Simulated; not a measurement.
# InAs (buck sheet): nanoribbons

This session works out how edge energy and gap follow a ribbon's edge and width, starting from InAs (buck sheet); the parent structure is relaxed first.

Computed with an electronic-structure code (DFT PBEsol, scalar-relativistic, plane waves, PAW, unless a step's input says otherwise).

### 1 Starting point

It takes space group P3m1 (No. 156, trigonal). Conventional cell: a = 4.145 Å, b = 4.145 Å, c = 18.000 Å, α = 90.00°, β = 90.00°, γ = 120.00°. In (site symmetry 3m) has 3 As at 2.45 Å in its first shell of neighbours. Around As (site symmetry 3m) lie 3 In at 2.45 Å.

Coordinates:

```xyz
2
Lattice="4.1453 0.0000 0.0000 -2.0727 3.5899 0.0000 0.0000 0.0000 18.0000" Properties=species:S:1:pos:R:3 pbc="T T T"
In    0.0000    2.3933    9.0000
As    2.0727    1.1966    9.5397
```

### 2 Probe: one point at the start

The input, input.yaml:

```yaml
crystal:
  lattice:
    - [4.145302, 0.0, 0.0]
    - [-2.072651, 3.589937, 0.0]
    - [0.0, 0.0, 18.0]
  atoms:
    - { symbol: In, position: [0.33333333, 0.66666667, 0.5] }
    - { symbol: As, position: [0.66666667, 0.33333333, 0.529986] }
  periodic: [true, true, false]
basis:
  ecutwfc: 420
kpoints:
  mp_grid: { grid: [6, 6, 1] }
hamiltonian:
  xc: pbesol
scf:
  occupations: { method: gaussian, width: 0.1 }
output:
  forces: true
  stress: true
  eigenvalues: true
```

Run with:

```bash
> dft run input.yaml --threads 4 --pin off --max-ram 11264MiB --backend cpu --events-out ev --progress --plain --runs-dir out
```

Standard output, cut to the lines that bear on the results:

```text
Warning: crystal.periodic: the lattice vector that does not repeat stood 0.000° off the slab's normal, 18.000 Å along it as the deck builds it. The run solves the slab on a vector along the normal, 24.879 Å long, with every atom where it was (on the deck's vector they left 17.46 Å outside [...]
Warning: RAYON_NUM_THREADS=4 ignored (pool sized by the plan → 4); use --threads N
[...]
Pseudopotentials: kind: paw
Pseudopotential: In, paw, valence charge 13, recommended cutoff 420 eV (normal), In.paw
Pseudopotential: As, paw, valence charge 15, recommended cutoff 420 eV (normal), As.paw
Functional definition: PBEsol
[...]
Crystal: 2 atoms, lattice volume = 370.241 Å³
Basis set: ecut = 420 eV, 7103 PW (Γ), exchange–correlation on 60×60×360 points (8 copies of the dense FFT grid, shifted against one another)
[...]
SCF converged after 7 iterations
Free energy (F): -10337.716467 eV
[...]
E sigma→0 (E₀):  -10337.716467 eV
Fermi energy:    -4.427000 eV
[...]
--- Forces (eV/Å), atoms counted from 1 ---
  atom   1  In    -0.00000000     0.00000000    -0.51786692
  atom   2  As     0.00000000    -0.00000000     0.51780576
[...]
--- 2D stress c σ (N/m, compression-positive) ---
        3.614855       0.000000       0.000000
        0.000000       3.614855       0.000000
        0.000000       0.000000       0.000000
  P = ½ c Tr σ = 3.6149 N/m
--- Band table (eV; the first three rows and the last of 7) ---
  k-point 0: bands = ["-39.5459", "-39.5459", "-39.4950", "-39.4950", "-39.4885", "-19.3237", "-19.1960", "-19.1960", "-19.0278", "-19.0278", "-16.0033", "-7.3821", "-5.0171", "-5.0171", "-3.8427", "-1.5405 (-1.5407°)", "-0.1576", "0.1863"]
[...]
  ° read free of the cell's end (the report's vacuum.weakly_bound_levels)
```

Wall time 0.98 s (4 threads of Intel Xeon 6975P-C (Granite Rapids), shared host); peak memory 0.6 GiB.

The probe gives largest force 0.52 eV/Å, gap on this mesh 1.17 eV. By this gap the next run takes a mesh of 12×12×1 and a smearing of 0.02 eV.

### 3 The relaxation

Edit input.yaml of step 2 so:

```diff
@@ -12,3 +12,3 @@
 kpoints:
-  mp_grid: { grid: [6, 6, 1] }
+  mp_grid: { grid: [12, 12, 1] }
 hamiltonian:
@@ -16,3 +16,3 @@
 scf:
-  occupations: { method: gaussian, width: 0.1 }
+  occupations: { method: gaussian, width: 0.02 }
 output:
@@ -21 +21,6 @@
   eigenvalues: true
+relax:
+  adjacent_minimum: "off"
+  f_tol: 0.005
+  max_steps: 80
+  cell: { stress_2d_tol: 0.02 }
```

Run with:

```bash
> dft run input.yaml --threads 4 --pin off --max-ram 11264MiB --backend cpu --events-out ev --progress --plain --runs-dir out
```

Standard output:

```text
Warning: crystal.periodic: the lattice vector that does not repeat stood 0.000° off the slab's normal, 18.000 Å along it as the deck builds it. The run solves the slab on a vector along the normal, 24.879 Å long, with every atom where it was (on the deck's vector they left 17.46 Å outside them, and the widest stretch free of ions among them is 0.54 Å). A fractional position that the run reports is one of the run's cell, which starts as this one, and not of the deck's: it goes into a deck with that cell's vectors. The slab on that cell runs as it stands in a deck that lists each atom with its symbol and moment, types crystal.periodic and leaves out crystal.checkpoint, crystal.saddle_side, crystal.structure_sha256, crystal.space_group, crystal.setting, crystal.reduce_to_primitive, crystal.supercell, crystal.defects and each atom's wyckoff. Where those keys changed the vectors of the plane, lay the indices of each lattice_plane and lattice_line anew on these rows. Along the normal they count this vector already. An outside_sphere can name other atoms there (type this run's as sites). In the order of the run's atom list the slab is: crystal.lattice: [[4.145302, 0.0, 0.0], [-2.072651, 3.589937, 0.0], [0.0, -0.0, 24.879496]]; position: [0.3333333300000001, 0.6666666700000002, 0.36174366233142347]; position: [0.66666667, 0.3333333300000001, 0.38343815324876357];
Warning: RAYON_NUM_THREADS=4 ignored (pool sized by the plan → 4); use --threads N
crystal.periodic: the lattice vector that does not repeat stood 0.000° off the slab's normal, 18.000 Å along it as the deck builds it. The run solves the slab on a vector along the normal, 24.879 Å long, with every atom where it was (on the deck's vector they left 17.46 Å outside them, and the widest stretch free of ions among them is 0.54 Å). A fractional position that the run reports is one of the run's cell, which starts as this one, and not of the deck's: it goes into a deck with that cell's vectors. The slab on that cell runs as it stands in a deck that lists each atom with its symbol and moment, types crystal.periodic and leaves out crystal.checkpoint, crystal.saddle_side, crystal.structure_sha256, crystal.space_group, crystal.setting, crystal.reduce_to_primitive, crystal.supercell, crystal.defects and each atom's wyckoff. Where those keys changed the vectors of the plane, lay the indices of each lattice_plane and lattice_line anew on these rows. Along the normal they count this vector already. An outside_sphere can name other atoms there (type this run's as sites). In the order of the run's atom list the slab is: crystal.lattice: [[4.145302, 0.0, 0.0], [-2.072651, 3.589937, 0.0], [0.0, -0.0, 24.879496]]; position: [0.3333333300000001, 0.6666666700000002, 0.36174366233142347]; position: [0.66666667, 0.3333333300000001, 0.38343815324876357];
Engine: dft, x86_64-unknown-linux-gnu
Pseudopotentials: kind: paw
Pseudopotential: In, paw, valence charge 13, recommended cutoff 420 eV (normal), In.paw
Pseudopotential: As, paw, valence charge 15, recommended cutoff 420 eV (normal), As.paw
Functional definition: PBEsol
  exchange = pbesol_x
  correlation = pbesol_c
Crystal: 2 atoms, lattice volume = 370.241 Å³
Basis set: ecut = 420 eV, 7103 PW (Γ), exchange–correlation on 60×60×360 points (8 copies of the dense FFT grid, shifted against one another)
Bands: 18, of which v1, the nominal top of the filled ones, is band 14 counted from 1 (13 counted from 0)
Symmetry: 6 space group operations
Space group: P3m1 (ITA 156), of the structure as read, at distance tolerance 7.2e-5 Å
k-points: 19 of 144 (time reversal used)
Non-local potential: In, projectors of the file, l = 0: 2, l = 1: 2, l = 2: 2, l = 3: 2
Non-local potential: As, projectors of the file, l = 0: 2, l = 1: 2, l = 2: 3, l = 3: 1
PAW form: soft (Blöchl's): semilocal exchange-correlation on the pseudo side does not see the compensation charge
PAW frozen core: In, regenerated for the run's functional, and the local potential with it (the file was generated under x = pbe(κ = 0.804, μ = 0.2195149727645171), c = pbe(β = 0.06672455060314922))
PAW frozen core: As, regenerated for the run's functional, and the local potential with it (the file was generated under x = pbe(κ = 0.804, μ = 0.2195149727645171), c = pbe(β = 0.06672455060314922))
PAW one-centre angular grid: In, 590 points (default); XC on 64 Gauss nodes
PAW one-centre angular grid: As, 590 points (default); XC on 64 Gauss nodes
Initial density: superposition of atomic densities (neutral atoms: chi_scale 0, normalization atom), corrected by the library's trained network
Initial wavefunctions: pseudopotential atomic-orbital guess
Functional: x = pbesol(κ = 0.804, μ = 0.12345679012345678), c = pbesol(β = 0.046)
SCF iter   1: F=—  HF=-10337.734325 eV  |F-HF|=—  |Δ(HF+E_count)|=         —  Δρ=2.13e-3  dr2=3.06e-2  ethr=1.77e-3  ⟨swp⟩=10.7  Hψ=2514  notcnv=0
preconditioner: auto → Resta (q_TF=auto, 1.774 Å⁻¹)  ε∞=1.3  [insulator: Δε(μ)=1.135 eV  Ē_g=14.045 eV  σ=0.020 eV  W_gap=1.00  n_scr=32 (ndim 8)  ℏωp=8.2 eV  f_vac=0.804  D(μ)=0.00/eV (n_scr^D=0)  ε∞_Penn≈1.3  vacuum switching on, ρ_ref=1.4e-2 e/Å³]
SCF iter   2: F=—  HF=-10337.731327 eV  |F-HF|=—  |Δ(HF+E_count)|=   3.00e-3  Δρ=8.85e-4  dr2=1.25e-2  ethr=1.09e-4  ⟨swp⟩=4.7  Hψ=977  notcnv=0
SCF iter   3: F=—  HF=-10337.730423 eV  |F-HF|=—  |Δ(HF+E_count)|=   9.03e-4  Δρ=5.14e-4  dr2=3.23e-3  ethr=4.47e-5  ⟨swp⟩=3.8  Hψ=665  notcnv=0
SCF iter   4: F=—  HF=-10337.730469 eV  |F-HF|=—  |Δ(HF+E_count)|=   4.57e-5  Δρ=2.57e-4  dr2=5.44e-4  ethr=1.15e-5  ⟨swp⟩=3.4  Hψ=613  notcnv=0
SCF iter   5: F=—  HF=-10337.730665 eV  |F-HF|=—  |Δ(HF+E_count)|=   1.96e-4  Δρ=6.71e-5  dr2=2.71e-5  ethr=1.94e-6  ⟨swp⟩=3.9  Hψ=631  notcnv=0
SCF iter   6: F=—  HF=-10337.730701 eV  |F-HF|=—  |Δ(HF+E_count)|=   3.63e-5  Δρ=1.47e-5  dr2=7.87e-7  ethr=9.68e-8  ⟨swp⟩=3.9  Hψ=814  notcnv=0
iter 7 did not close the SCF: its close was put off until two iterations running show no level that it waits for move by more than its bar (scf_convergence_deferred on its scf_iter line)
SCF iter   7: F=-10337.730702 eV  HF=-10337.730702 eV  |F-HF|=6.28e-8  |Δ(HF+E_count)|=   8.96e-7  Δρ=3.30e-6  dr2=7.56e-8  ethr=3.57e-10  ⟨swp⟩=13.1  Hψ=2211  notcnv=0
iter 8 did not close the SCF: its close was put off until two iterations running show no level that it waits for move by more than its bar (scf_convergence_deferred on its scf_iter line)
SCF iter   8: F=-10337.730702 eV  HF=-10337.730702 eV  |F-HF|=4.05e-9  |Δ(HF+E_count)|=   1.59e-8  Δρ=7.75e-7  dr2=2.19e-9  ethr=2.70e-10  ⟨swp⟩=3.1  Hψ=1450  notcnv=0
SCF iter   9: F=-10337.730702 eV  HF=-10337.730702 eV  |F-HF|=1.15e-9  |Δ(HF+E_count)|=   4.00e-9  Δρ=1.94e-7  dr2=1.08e-10  ethr=7.83e-12  ⟨swp⟩=3.3  Hψ=1338  notcnv=0
SCF 1 converged in 9 iterations: F = -10337.730702 eV  dr2 = 1.08e-10
relax step   1: F+E_penalty+E_count = -10337.73070222 eV  Δ(F+E_penalty+E_count) = +0.000e0 eV  max|allowed force component| = 5.087e-1 eV/Å  Δτ_max = 0.0000 Å  P = +3.623 N/m  Ω = 370.241 Å³  fix = [c, alpha, beta]  reactions: c +0.000 N/m  (9 SCF iters, dr2 threshold 1.00e-7 eV, accepted)
Crystal: 2 atoms, lattice volume = 390.275 Å³
Basis set: ecut = 420 eV, 7601 PW (Γ), exchange–correlation on 60×60×360 points (8 copies of the dense FFT grid, shifted against one another)
Initial density: handed on by an earlier stage of this run
Initial wavefunctions: those handed on with the density
iter 1 solved again at ethr=6.59e-5 eV; its pass at ethr=3.10e-3 eV (dr2=1.85e-2 eV) is discarded
SCF iter   1: F=—  HF=-10337.865327 eV  |F-HF|=—  |Δ(HF+E_count)|=         —  Δρ=1.60e-3  dr2=1.87e-2  ethr=6.59e-5  ⟨swp⟩=2.9  Hψ=2796  notcnv=0
preconditioner: auto → Resta (q_TF=auto, 1.759 Å⁻¹)  ε∞=1.3  [insulator: Δε(μ)=0.920 eV  Ē_g=13.883 eV  σ=0.020 eV  W_gap=1.00  n_scr=30 (ndim 8)  ℏωp=8.0 eV  f_vac=0.803  D(μ)=0.00/eV (n_scr^D=0)  ε∞_Penn≈1.3  vacuum switching on, ρ_ref=1.4e-2 e/Å³]
SCF iter   2: F=—  HF=-10337.861599 eV  |F-HF|=—  |Δ(HF+E_count)|=   3.73e-3  Δρ=6.61e-4  dr2=6.77e-3  ethr=6.59e-5  ⟨swp⟩=4.1  Hψ=787  notcnv=0
SCF iter   3: F=—  HF=-10337.860663 eV  |F-HF|=—  |Δ(HF+E_count)|=   9.36e-4  Δρ=4.16e-4  dr2=1.75e-3  ethr=2.42e-5  ⟨swp⟩=3.9  Hψ=762  notcnv=0
SCF iter   4: F=—  HF=-10337.860465 eV  |F-HF|=—  |Δ(HF+E_count)|=   1.98e-4  Δρ=1.89e-4  dr2=1.68e-4  ethr=6.23e-6  ⟨swp⟩=2.9  Hψ=585  notcnv=0
SCF iter   5: F=—  HF=-10337.860481 eV  |F-HF|=—  |Δ(HF+E_count)|=   1.53e-5  Δρ=6.30e-5  dr2=1.36e-5  ethr=6.00e-7  ⟨swp⟩=2.8  Hψ=536  notcnv=0
SCF iter   6: F=—  HF=-10337.860488 eV  |F-HF|=—  |Δ(HF+E_count)|=   6.98e-6  Δρ=1.09e-5  dr2=4.56e-7  ethr=4.86e-8  ⟨swp⟩=2.5  Hψ=549  notcnv=0
SCF iter   7: F=-10337.860488 eV  HF=-10337.860488 eV  |F-HF|=2.26e-9  |Δ(HF+E_count)|=   4.76e-7  Δρ=2.87e-6  dr2=2.56e-8  ethr=7.14e-10  ⟨swp⟩=10.4  Hψ=1996  notcnv=0
SCF 2 converged in 7 iterations: F = -10337.860488 eV  dr2 = 2.56e-8
relax step   2: F+E_penalty+E_count = -10337.86048817 eV  Δ(F+E_penalty+E_count) = -1.298e-1 eV  max|allowed force component| = 1.189e-1 eV/Å  Δτ_max = 0.0389 Å  P = +0.787 N/m  Ω = 390.275 Å³  energy of the carried Pulay correction = -5.872e-4 eV  fix = [c, alpha, beta]  reactions: c +0.000 N/m  (7 SCF iters, dr2 threshold 2.00e-7 eV, accepted)
Crystal: 2 atoms, lattice volume = 396.021 Å³
Basis set: ecut = 420 eV, 7709 PW (Γ), exchange–correlation on 60×60×360 points (8 copies of the dense FFT grid, shifted against one another)
iter 1 solved again at ethr=5.15e-6 eV; its pass at ethr=3.10e-3 eV (dr2=1.44e-3 eV) is discarded
SCF iter   1: F=—  HF=-10337.868938 eV  |F-HF|=—  |Δ(HF+E_count)|=         —  Δρ=4.50e-4  dr2=1.46e-3  ethr=5.15e-6  ⟨swp⟩=3.1  Hψ=2689  notcnv=0
preconditioner: auto → Resta (q_TF=auto, 1.754 Å⁻¹)  ε∞=1.3  [insulator: Δε(μ)=0.888 eV  Ē_g=13.790 eV  σ=0.020 eV  W_gap=1.00  n_scr=30 (ndim 8)  ℏωp=7.9 eV  f_vac=0.802  D(μ)=0.00/eV (n_scr^D=0)  ε∞_Penn≈1.3  vacuum switching on, ρ_ref=1.4e-2 e/Å³]
SCF iter   2: F=—  HF=-10337.868663 eV  |F-HF|=—  |Δ(HF+E_count)|=   2.75e-4  Δρ=1.89e-4  dr2=5.99e-4  ethr=5.15e-6  ⟨swp⟩=2.6  Hψ=638  notcnv=0
SCF iter   3: F=—  HF=-10337.868582 eV  |F-HF|=—  |Δ(HF+E_count)|=   8.17e-5  Δρ=1.24e-4  dr2=1.37e-4  ethr=2.14e-6  ⟨swp⟩=3.0  Hψ=655  notcnv=0
SCF iter   4: F=—  HF=-10337.868570 eV  |F-HF|=—  |Δ(HF+E_count)|=   1.13e-5  Δρ=5.47e-5  dr2=1.20e-5  ethr=4.89e-7  ⟨swp⟩=2.1  Hψ=477  notcnv=0
SCF iter   5: F=—  HF=-10337.868572 eV  |F-HF|=—  |Δ(HF+E_count)|=   1.57e-6  Δρ=1.61e-5  dr2=8.58e-7  ethr=4.28e-8  ⟨swp⟩=2.2  Hψ=500  notcnv=0
SCF iter   6: F=-10337.868572 eV  HF=-10337.868572 eV  |F-HF|=1.43e-8  |Δ(HF+E_count)|=   4.53e-7  Δρ=2.83e-6  dr2=3.79e-8  ethr=7.14e-10  ⟨swp⟩=10.2  Hψ=1960  notcnv=0
SCF 3 converged in 6 iterations: F = -10337.868572 eV  dr2 = 3.79e-8
relax step   3: F+E_penalty+E_count = -10337.86857228 eV  Δ(F+E_penalty+E_count) = -8.084e-3 eV  max|allowed force component| = 3.297e-3 eV/Å  Δτ_max = 0.0128 Å  P = +0.152 N/m  Ω = 396.021 Å³  energy of the carried Pulay correction = -7.500e-4 eV  fix = [c, alpha, beta]  reactions: c +0.000 N/m  (6 SCF iters, dr2 threshold 2.00e-7 eV, accepted)
[... 11 lines left out ...]
relax step   4: F+E_penalty+E_count = -10337.86825944 eV  Δ(F+E_penalty+E_count) = +3.128e-4 eV  max|allowed force component| = 4.215e-2 eV/Å  Δτ_max = 0.0149 Å  P = -0.046 N/m  Ω = 399.529 Å³  energy of the carried Pulay correction = -8.482e-4 eV  fix = [c, alpha, beta]  (6 SCF iters, dr2 threshold 5.22e-8 eV, rejected (line search))
[... 13 lines left out ...]
relax step   5: F+E_penalty+E_count = -10337.86888973 eV  Δ(F+E_penalty+E_count) = -3.174e-4 eV  max|allowed force component| = 4.516e-4 eV/Å  Δτ_max = 0.0026 Å  P = +0.023 N/m  Ω = 397.728 Å³  energy of the carried Pulay correction = -7.979e-4 eV  fix = [c, alpha, beta]  reactions: c +0.000 N/m  (9 SCF iters, accepted)
[... 9 lines left out ...]
relax step   6: F+E_penalty+E_count = -10337.86888991 eV  Δ(F+E_penalty+E_count) = -1.841e-7 eV  max|allowed force component| = 3.638e-5 eV/Å  Δτ_max = 0.0005 Å  P = +0.000 N/m  Ω = 398.037 Å³  energy of the carried Pulay correction = -8.065e-4 eV  fix = [c, alpha, beta]  reactions: c +0.000 N/m  (5 SCF iters, dr2 threshold 1.21e-9 eV, accepted)
Initial wavefunctions: pseudopotential atomic-orbital guess (no wavefunctions were taken with the density)
iter 1 solved again at ethr=2.60e-7 eV; its pass at ethr=3.10e-3 eV (dr2=7.29e-5 eV) is discarded
SCF iter   1: F=—  HF=-10337.869635 eV  |F-HF|=—  |Δ(HF+E_count)|=         —  Δρ=3.84e-5  dr2=9.94e-7  ethr=2.60e-7  ⟨swp⟩=5.7  Hψ=3834  notcnv=0
preconditioner: auto → Resta (q_TF=auto, 1.753 Å⁻¹)  ε∞=1.3  [insulator: Δε(μ)=0.868 eV  Ē_g=13.769 eV  σ=0.020 eV  W_gap=1.00  n_scr=30 (ndim 8)  ℏωp=7.9 eV  f_vac=0.801  D(μ)=0.00/eV (n_scr^D=0)  ε∞_Penn≈1.3  vacuum switching on, ρ_ref=1.4e-2 e/Å³]
SCF iter   2: F=—  HF=-10337.869640 eV  |F-HF|=—  |Δ(HF+E_count)|=   5.56e-6  Δρ=1.81e-5  dr2=2.38e-7  ethr=3.55e-9  ⟨swp⟩=2.7  Hψ=710  notcnv=0
SCF iter   3: F=—  HF=-10337.869670 eV  |F-HF|=—  |Δ(HF+E_count)|=   3.01e-5  Δρ=5.21e-6  dr2=1.70e-8  ethr=8.49e-10  ⟨swp⟩=2.9  Hψ=563  notcnv=0
SCF iter   4: F=—  HF=-10337.869675 eV  |F-HF|=—  |Δ(HF+E_count)|=   4.82e-6  Δρ=5.03e-7  dr2=3.50e-9  ethr=6.08e-11  ⟨swp⟩=3.6  Hψ=823  notcnv=0
SCF iter   5: F=—  HF=-10337.869675 eV  |F-HF|=—  |Δ(HF+E_count)|=   2.33e-8  Δρ=3.32e-7  dr2=1.89e-9  ethr=1.25e-11  ⟨swp⟩=2.2  Hψ=507  notcnv=0
SCF iter   6: F=—  HF=-10337.869675 eV  |F-HF|=—  |Δ(HF+E_count)|=   9.97e-9  Δρ=1.53e-7  dr2=2.29e-10  ethr=6.76e-12  ⟨swp⟩=2.0  Hψ=386  notcnv=0
SCF iter   7: F=—  HF=-10337.869675 eV  |F-HF|=—  |Δ(HF+E_count)|=   4.67e-9  Δρ=4.64e-8  dr2=2.81e-11  ethr=1.00e-12  ⟨swp⟩=2.1  Hψ=474  notcnv=0
SCF iter   8: F=-10337.869675 eV  HF=-10337.869675 eV  |F-HF|=1.09e-11  |Δ(HF+E_count)|=  6.17e-10  Δρ=5.76e-9  dr2=1.64e-13  ethr=1.00e-12  ⟨swp⟩=8.8  Hψ=2157  notcnv=0
SCF 7 converged in 8 iterations: F = -10337.869675 eV  dr2 = 1.64e-13
relax step   7: F+E_penalty+E_count = -10337.86967535 eV  Δ(F+E_penalty+E_count) = -7.854e-4 eV  max|allowed force component| = 1.124e-4 eV/Å  Δτ_max = 0.0000 Å  P = -0.000 N/m  Ω = 398.037 Å³  fix = [c, alpha, beta]  reactions: c -0.000 N/m  stress off target by 2.65e-4 N/m on what of the cell is left free  SCF on the basis re-selected at this cell (its energy is not comparable with the rows above)  (8 SCF iters)
basis re-selected at this cell: Δ(F+E_penalty+E_count) = -7.854e-4 eV, ΔP = -0.000 N/m vs the last step (what re-selecting the basis moved, of the pressure what is left beyond the Pulay correction that the steps carried, after the strain that the cell walked since its last selection, with what the two solves' SCF thresholds leave and, on support functions, any second-order correction that the steps lacked; it is no measure of the basis error at this ecutwfc). This SCF's stress stands 2.65e-4 N/m from its target on what of the cell is left free (relax.cell.stress_2d_tol is 2.00e-2 N/m) and its largest allowed force component is 1.12e-4 eV/Å (relax.f_tol is 5.00e-3 eV/Å): within both
SCF converged after 8 iterations
Free energy (F): -10337.869675 eV
Harris-Foulkes:  -10337.869675 eV  (|F-HF|=1.09e-11)
Internal energy: -10337.869675 eV  (E = F + TS)
E sigma→0 (E₀):  -10337.869675 eV
Fermi energy:    -4.662561 eV
--- Per-component energies (eV) ---
  E_band       = -658.357873
  E_kinetic    = 345.078055
  E_local      = -27657.019281  (includes V_loc(G=0)·N_el)
  E_nonlocal   = -300.339463
  E_hartree    = 13600.914489
  E_xc         = -291.011573
  E_vxc        = -177.460095  (∫ρ·V_xc dr)
  E_paw        = -5876.227345  (= ΣΔE_a)
  E_vpaw       = -70.446111  (= ΣTr[D̂ρ^β])
  E_aug_tail   = 0.000033  (compensation charges beyond the density's cutoff)
  E_ewald      = 9839.533077
  E_core_change = 1.202331  (= ΣΔE_core)
  E_smearing   = -0.000000  (= −TS)
  E_closure    = -0.000000  (closes the sum)
  Σ components = -10337.869675   (vs F -10337.869675, Δ=0.00e0)
--- Forces (eV/Å), atoms counted from 1 ---
  atom   1  In     0.00000000    -0.00000000     0.00011240
  atom   2  As     0.00000000     0.00000000    -0.00011247
  max |Σ_I F_I| component: 6.14e-8 eV/Å
--- 2D stress c σ (N/m, compression-positive) ---
       -0.000265       0.000000      -0.000000
        0.000000      -0.000265      -0.000000
       -0.000000      -0.000000      -0.000000
  P = ½ c Tr σ = -0.0003 N/m
--- Band table (eV; the first three rows and the last of 19) ---
  k-point 0: bands = ["-39.5599", "-39.5599", "-39.5215", "-39.5215", "-39.5150", "-19.1504", "-19.0409", "-19.0409", "-18.9460", "-18.9460", "-15.6101", "-7.3613", "-5.0968", "-5.0968", "-4.2287", "-1.7548 (-1.7549°)", "-0.2163", "-0.0783"]
  k-point 1: bands = ["-39.5599", "-39.5598", "-39.5215", "-39.5215", "-39.5150", "-19.1502", "-19.0423", "-19.0382", "-18.9471", "-18.9446", "-15.5544", "-7.4109", "-5.7562", "-5.2170", "-3.5729", "-1.6828 (-1.6829°)", "-0.2707", "-0.1387"]
  k-point 2: bands = ["-39.5600", "-39.5598", "-39.5216", "-39.5215", "-39.5149", "-19.1518", "-19.0442", "-19.0315", "-18.9500", "-18.9401", "-15.3923", "-7.7795", "-6.3057", "-5.5091", "-2.9366", "-1.5872 (-1.5872°)", "-0.3562", "0.0791"]
  k-point 18: bands = ["-39.5601", "-39.5599", "-39.5216", "-39.5215", "-39.5147", "-19.1687", "-19.0325", "-19.0186", "-18.9552", "-18.9214", "-14.2714", "-10.2270", "-7.8082", "-5.1221", "-3.2560", "0.0515", "0.7108", "1.2859"]
  ° read free of the cell's end (the report's vacuum.weakly_bound_levels)
--- Relaxed structure (6 steps of the walk, 5 accepted, 1 SCFs on fresh bases) ---
  F+E_penalty+E_count = -10337.86967535 eV   max|allowed force component| = 1.124e-4 eV/Å   (the final SCF, on the basis selected at the relaxed cell)
  cell:  # Å, volume = 398.0373 Å³
    - [4.29809293377171, 1.1308793934473368e-17, -4.482519222618609e-129]
    - [-2.149046466885855, 3.722257668472688, -2.5154301296975465e-129]
    - [-2.690342381769364e-128, -3.29654938370556e-128, 24.879496]
  atoms:
    - { symbol: In, position: [0.33333333333333337, 0.6666666666666669, 0.3597878271309486] }
    - { symbol: As, position: [0.6666666666666667, 0.3333333333333335, 0.3853939884492385] }
```

Run time: 15 s. Hardware: 4 threads of Intel Xeon 6975P-C (Granite Rapids), shared host; peak memory 0.74 GiB.

Step by step:

| step | energy from step 1 (eV/cell) | largest force component (eV/Å) | pressure (GPa) | volume (Å³) |
| --- | --- | --- | --- | --- |
| 1 | 0.0000 | 0.5087 | n/a | 370.24 |
| 2 | -0.1298 | 0.1189 | n/a | 390.27 |
| 3 | -0.1379 | 0.0033 | n/a | 396.02 |
| 4 | -0.1376 | 0.0422 | n/a | 399.53 |
| 5 | -0.1382 | 0.0005 | n/a | 397.73 |
| 6 | -0.1382 | 0.0000 | n/a | 398.04 |
| 7 | -0.1390 | 0.0001 | n/a | 398.04 |

Step 1 is the start. Step 7 repeats the geometry before it on a plane-wave basis chosen anew for that cell, so its energy need not be comparable with the rows above. Step 4 was tried and not accepted.

|  | before | after | change |
| --- | --- | --- | --- |
| a (Å) | 4.145 | 4.298 | +3.7 % |
| b (Å) | 4.145 | 4.298 | +3.7 % |
| shortest distance (Å) | 2.453 | 2.562 | +4.4 % |
| space group (0.01 Å) | P3m1 | P3m1 | same |

The run keeps the 6 symmetry operations of the start, so it could not have lowered the symmetry.

(Part 1 of 3 ends here.)
